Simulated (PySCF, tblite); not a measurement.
# C10H10Fe: changes of charge, part 2 of 2

tblite 0.8.0 and PySCF 2.14.0. Atoms count from 0.

### Step 10. Single point (C₁₀H₁₀Fe+ (doublet)): M06/ma-def2-SVP in acetonitrile

Geometry: PBE0-D3(BJ)/def2-SVP.

What the job is given:

```
{"job": {"kind": "sp", "xc": "M06", "basis": "ma-def2-SVP", "grid": 3, "solvent": "acetonitrile"}, "charge": 1, "multiplicity": 2}
Fe    -0.002085     0.003936    -0.000460
C      1.202683    -0.000421     1.761993
C      0.377742     1.153263     1.717496
C     -0.980490     0.724463     1.655781
C     -0.987033    -0.704961     1.658772
C      0.366789    -1.146090     1.722546
C      1.204666     0.002106    -1.761241
C      0.374618     1.152274    -1.719956
C     -0.981820     0.717790    -1.658545
C     -0.982312    -0.711674    -1.658558
C      0.373589    -1.147170    -1.720175
H      2.292828    -0.005696     1.774695
H      0.725042     2.186384     1.709415
H     -1.856501     1.371453     1.621180
H     -1.868898    -1.344053     1.625808
H      0.704226    -2.182512     1.717501
H      2.294825     0.001558    -1.772900
H      0.717398     2.186924    -1.713183
H     -1.860585     1.361140    -1.625961
H     -1.861540    -1.354379    -1.625515
H      0.715525    -2.182106    -1.712662
```

The program printed:

```text
final grid: 260168 points
cycle   1  E = -1649.8451061514  dE = -2.475e-05  |g| = 4.060e-02  |ddm| = 1.252e+00
cycle   2  E = -1649.8310630438  dE =  1.404e-02  |g| = 2.148e-01  |ddm| = 5.525e-01
cycle   3  E = -1649.8456855509  dE = -1.462e-02  |g| = 7.525e-03  |ddm| = 4.399e-01
cycle   4  E = -1649.8457147004  dE = -2.915e-05  |g| = 8.703e-04  |ddm| = 3.118e-02
cycle   5  E = -1649.8457150202  dE = -3.198e-07  |g| = 4.850e-04  |ddm| = 1.103e-02
cycle   6  E = -1649.8457151419  dE = -1.217e-07  |g| = 1.542e-04  |ddm| = 5.490e-03
cycle   7  E = -1649.8457151525  dE = -1.062e-08  |g| = 5.593e-05  |ddm| = 6.460e-04
cycle   8  E = -1649.8457151554  dE = -2.893e-09  |g| = 1.903e-05  |ddm| = 2.635e-04
converged SCF energy = -1649.8457151554
```

It took 98 s on 1 thread of Intel Xeon 6975P-C, shared host; peak memory 1.3 GiB.

### Step 11. Single point (C10H10Fe): M06/ma-def2-SVP in dichloromethane

Geometry: PBE0-D3(BJ)/def2-SVP.

What the job is given:

```
{"job": {"kind": "sp", "xc": "M06", "basis": "ma-def2-SVP", "grid": 3, "solvent": "dichloromethane"}, "charge": 0, "multiplicity": 1}
Fe     0.000321     0.001711     0.000374
C      1.211434    -0.000304     1.638148
C      0.376095     1.155187     1.635854
C     -0.980919     0.717968     1.634323
C     -0.984428    -0.707779     1.635260
C      0.370408    -1.151654     1.637345
C      1.212814     0.001082    -1.637397
C      0.374985     1.154611    -1.636754
C     -0.980939     0.714428    -1.636074
C     -0.981281    -0.711200    -1.635850
C      0.374426    -1.152037    -1.636375
H      2.300191    -0.003008     1.619510
H      0.715138     2.189793     1.615236
H     -1.860150     1.359983     1.611914
H     -1.866789    -1.345515     1.613711
H      0.704361    -2.187940     1.618152
H      2.301558     0.000811    -1.617774
H      0.711723     2.189982    -1.616711
H     -1.861608     1.354517    -1.614996
H     -1.862252    -1.350867    -1.614579
H      0.710647    -2.187569    -1.616088
```

The program printed:

```text
final grid: 260168 points
cycle   1  E = -1650.0230925541  dE = -3.020e-04  |g| = 1.950e-02  |ddm| = 1.205e+00
cycle   2  E = -1650.0229032453  dE =  1.893e-04  |g| = 4.102e-02  |ddm| = 3.501e-01
cycle   3  E = -1650.0229638407  dE = -6.060e-05  |g| = 3.935e-02  |ddm| = 2.592e-01
cycle   4  E = -1650.0231953729  dE = -2.315e-04  |g| = 1.300e-03  |ddm| = 1.566e-01
cycle   5  E = -1650.0231957429  dE = -3.700e-07  |g| = 5.983e-04  |ddm| = 1.079e-02
cycle   6  E = -1650.0231958183  dE = -7.534e-08  |g| = 2.315e-04  |ddm| = 9.723e-03
cycle   7  E = -1650.0231958272  dE = -8.978e-09  |g| = 2.005e-05  |ddm| = 1.268e-03
converged SCF energy = -1650.0231958272
```

It took 48 s on 1 thread of Intel Xeon 6975P-C, shared host; peak memory 1.3 GiB.

### Step 12. Single point (C10H10Fe+ (doublet)): M06/ma-def2-SVP in dichloromethane

Geometry: PBE0-D3(BJ)/def2-SVP.

What the job is given:

```
{"job": {"kind": "sp", "xc": "M06", "basis": "ma-def2-SVP", "grid": 3, "solvent": "dichloromethane"}, "charge": 1, "multiplicity": 2}
Fe    -0.002085     0.003936    -0.000460
C      1.202683    -0.000421     1.761993
C      0.377742     1.153263     1.717496
C     -0.980490     0.724463     1.655781
C     -0.987033    -0.704961     1.658772
C      0.366789    -1.146090     1.722546
C      1.204666     0.002106    -1.761241
C      0.374618     1.152274    -1.719956
C     -0.981820     0.717790    -1.658545
C     -0.982312    -0.711674    -1.658558
C      0.373589    -1.147170    -1.720175
H      2.292828    -0.005696     1.774695
H      0.725042     2.186384     1.709415
H     -1.856501     1.371453     1.621180
H     -1.868898    -1.344053     1.625808
H      0.704226    -2.182512     1.717501
H      2.294825     0.001558    -1.772900
H      0.717398     2.186924    -1.713183
H     -1.860585     1.361140    -1.625961
H     -1.861540    -1.354379    -1.625515
H      0.715525    -2.182106    -1.712662
```

The program printed:

```text
final grid: 260168 points
cycle   1  E = -1649.8386436794  dE =  1.282e-05  |g| = 3.582e-02  |ddm| = 1.096e+00
cycle   2  E = -1649.8276929440  dE =  1.095e-02  |g| = 1.896e-01  |ddm| = 4.809e-01
cycle   3  E = -1649.8390936439  dE = -1.140e-02  |g| = 6.878e-03  |ddm| = 3.937e-01
cycle   4  E = -1649.8391179057  dE = -2.426e-05  |g| = 7.166e-04  |ddm| = 2.890e-02
cycle   5  E = -1649.8391181066  dE = -2.009e-07  |g| = 4.041e-04  |ddm| = 7.961e-03
cycle   6  E = -1649.8391181886  dE = -8.200e-08  |g| = 1.368e-04  |ddm| = 3.990e-03
cycle   7  E = -1649.8391181969  dE = -8.285e-09  |g| = 4.908e-05  |ddm| = 5.704e-04
converged SCF energy = -1649.8391181969
```

It took 81 s on 1 thread of Intel Xeon 6975P-C, shared host; peak memory 1.3 GiB.

### Step 13. Single point (C10H10Fe): M06/ma-def2-SVP in N,N-dimethylformamide

Geometry: PBE0-D3(BJ)/def2-SVP.

What the job is given:

```
{"job": {"kind": "sp", "xc": "M06", "basis": "ma-def2-SVP", "grid": 3, "solvent": "N,N-dimethylformamide"}, "charge": 0, "multiplicity": 1}
Fe     0.000321     0.001711     0.000374
C      1.211434    -0.000304     1.638148
C      0.376095     1.155187     1.635854
C     -0.980919     0.717968     1.634323
C     -0.984428    -0.707779     1.635260
C      0.370408    -1.151654     1.637345
C      1.212814     0.001082    -1.637397
C      0.374985     1.154611    -1.636754
C     -0.980939     0.714428    -1.636074
C     -0.981281    -0.711200    -1.635850
C      0.374426    -1.152037    -1.636375
H      2.300191    -0.003008     1.619510
H      0.715138     2.189793     1.615236
H     -1.860150     1.359983     1.611914
H     -1.866789    -1.345515     1.613711
H      0.704361    -2.187940     1.618152
H      2.301558     0.000811    -1.617774
H      0.711723     2.189982    -1.616711
H     -1.861608     1.354517    -1.614996
H     -1.862252    -1.350867    -1.614579
H      0.710647    -2.187569    -1.616088
```

The program printed:

```text
final grid: 260168 points
cycle   1  E = -1650.0238953973  dE = -4.231e-04  |g| = 2.199e-02  |ddm| = 1.403e+00
cycle   2  E = -1650.0237004481  dE =  1.949e-04  |g| = 4.288e-02  |ddm| = 4.168e-01
cycle   3  E = -1650.0237365778  dE = -3.613e-05  |g| = 4.429e-02  |ddm| = 2.763e-01
cycle   4  E = -1650.0240284996  dE = -2.919e-04  |g| = 1.546e-03  |ddm| = 1.748e-01
cycle   5  E = -1650.0240290396  dE = -5.401e-07  |g| = 7.004e-04  |ddm| = 1.530e-02
cycle   6  E = -1650.0240291451  dE = -1.055e-07  |g| = 2.741e-04  |ddm| = 1.285e-02
cycle   7  E = -1650.0240291578  dE = -1.267e-08  |g| = 1.867e-05  |ddm| = 1.432e-03
cycle   8  E = -1650.0240291578  dE = -7.276e-11  |g| = 8.275e-06  |ddm| = 1.287e-04
converged SCF energy = -1650.0240291578
```

Wall time 61 s (1 thread of Intel Xeon 6975P-C, shared host); peak memory 1.3 GiB.

### Step 14. Single point (C10H10Fe+ (doublet)): M06/ma-def2-SVP in N,N-dimethylformamide

Geometry: PBE0-D3(BJ)/def2-SVP.

What the job is given:

```
{"job": {"kind": "sp", "xc": "M06", "basis": "ma-def2-SVP", "grid": 3, "solvent": "N,N-dimethylformamide"}, "charge": 1, "multiplicity": 2}
Fe    -0.002085     0.003936    -0.000460
C      1.202683    -0.000421     1.761993
C      0.377742     1.153263     1.717496
C     -0.980490     0.724463     1.655781
C     -0.987033    -0.704961     1.658772
C      0.366789    -1.146090     1.722546
C      1.204666     0.002106    -1.761241
C      0.374618     1.152274    -1.719956
C     -0.981820     0.717790    -1.658545
C     -0.982312    -0.711674    -1.658558
C      0.373589    -1.147170    -1.720175
H      2.292828    -0.005696     1.774695
H      0.725042     2.186384     1.709415
H     -1.856501     1.371453     1.621180
H     -1.868898    -1.344053     1.625808
H      0.704226    -2.182512     1.717501
H      2.294825     0.001558    -1.772900
H      0.717398     2.186924    -1.713183
H     -1.860585     1.361140    -1.625961
H     -1.861540    -1.354379    -1.625515
H      0.715525    -2.182106    -1.712662
```

The program printed:

```text
final grid: 260168 points
cycle   1  E = -1649.8451949723  dE = -2.548e-05  |g| = 4.067e-02  |ddm| = 1.255e+00
cycle   2  E = -1649.8311053736  dE =  1.409e-02  |g| = 2.152e-01  |ddm| = 5.535e-01
cycle   3  E = -1649.8457763305  dE = -1.467e-02  |g| = 7.534e-03  |ddm| = 4.406e-01
cycle   4  E = -1649.8458055487  dE = -2.922e-05  |g| = 8.728e-04  |ddm| = 3.121e-02
cycle   5  E = -1649.8458058707  dE = -3.219e-07  |g| = 4.864e-04  |ddm| = 1.108e-02
cycle   6  E = -1649.8458059931  dE = -1.224e-07  |g| = 1.544e-04  |ddm| = 5.516e-03
cycle   7  E = -1649.8458060037  dE = -1.064e-08  |g| = 5.602e-05  |ddm| = 6.471e-04
cycle   8  E = -1649.8458060066  dE = -2.927e-09  |g| = 1.910e-05  |ddm| = 2.642e-04
converged SCF energy = -1649.8458060066
```

It took 1.8 min on 1 thread of Intel Xeon 6975P-C, shared host; peak memory 1.3 GiB.

### Step 15. Changes of charge: M06/ma-def2-SVP

This step combines the energies above: geometries from PBE0-D3(BJ)/def2-SVP, zero-point and thermal terms from GFN2-xTB.

What the job is given:

```
{"job": {"kind": "rx", "dirs": [1], "deep": 6, "no_vertical": 1, "level": {"xc": "M06", "basis": "ma-def2-SVP", "grid": 3, "solvents": ["acetonitrile", "dichloromethane", "N,N-dimethylformamide"]}}, "charge": 0, "multiplicity": 1}
Fe     0.000321     0.001711     0.000374
C      1.211434    -0.000304     1.638148
C      0.376095     1.155187     1.635854
C     -0.980919     0.717968     1.634323
C     -0.984428    -0.707779     1.635260
C      0.370408    -1.151654     1.637345
C      1.212814     0.001082    -1.637397
C      0.374985     1.154611    -1.636754
C     -0.980939     0.714428    -1.636074
C     -0.981281    -0.711200    -1.635850
C      0.374426    -1.152037    -1.636375
H      2.300191    -0.003008     1.619510
H      0.715138     2.189793     1.615236
H     -1.860150     1.359983     1.611914
H     -1.866789    -1.345515     1.613711
H      0.704361    -2.187940     1.618152
H      2.301558     0.000811    -1.617774
H      0.711723     2.189982    -1.616711
H     -1.861608     1.354517    -1.614996
H     -1.862252    -1.350867    -1.614579
H      0.710647    -2.187569    -1.616088
```

Output (the driver's rows laid out field by field):

```text
ionisation and electron attachment, M06/ma-def2-SVP // PBE0-D3(BJ)/def2-SVP

row 1
  change                  oxidation
  charge                  1
  multiplicity            2
  formula                 C10H10Fe
  kept                    yes
  pieces                  1
  point_group             C2v
  adiabatic_electronic_ev 6.7474
  adiabatic_ev            6.7299
  free_energy_ev          6.6482
  s2                      0.798
  bonds_moved             0 1 2.037 2.135; 0 6 2.038 2.135; 0 5 2.036 2.104; 0 10 2.037 2.103
  spin_on                 0 Fe 1.266
  charge_moved            0 Fe 0.238
  vertical_back_ev        6.6189
  relaxation_parent_ev    0.1285
  solution                solvent acetonitrile, absolute_potential_v 4.7527, solvation_parent_kj -14.37, solvation_ion_kj -197.26; solvent dichloromethane, absolute_potential_v 4.9098, solvation_parent_kj -12.21, solvation_ion_kj -179.94; solvent N,N-dimethylformamide, absolute_potential_v 4.7505, solvation_parent_kj -14.4, solvation_ion_kj -197.5
```

It took 30 min on 1 thread of Intel Xeon 6975P-C, shared host; peak memory 1.3 GiB.

### Step 16. Summary of results

This closing draws on all 2 parts.

| quantity | value |
| --- | --- |
| strongest single infrared mode (GFN2-xTB) | 3119 cm⁻¹, 133 km/mol |
| zero-point energy (GFN2-xTB) | 100.5 kcal/mol |

No mode is imaginary among the 57: a minimum at this level. Unscaled tight-binding wavenumbers are off by several per cent, some by more. Its intensities can rank the bands wrongly.
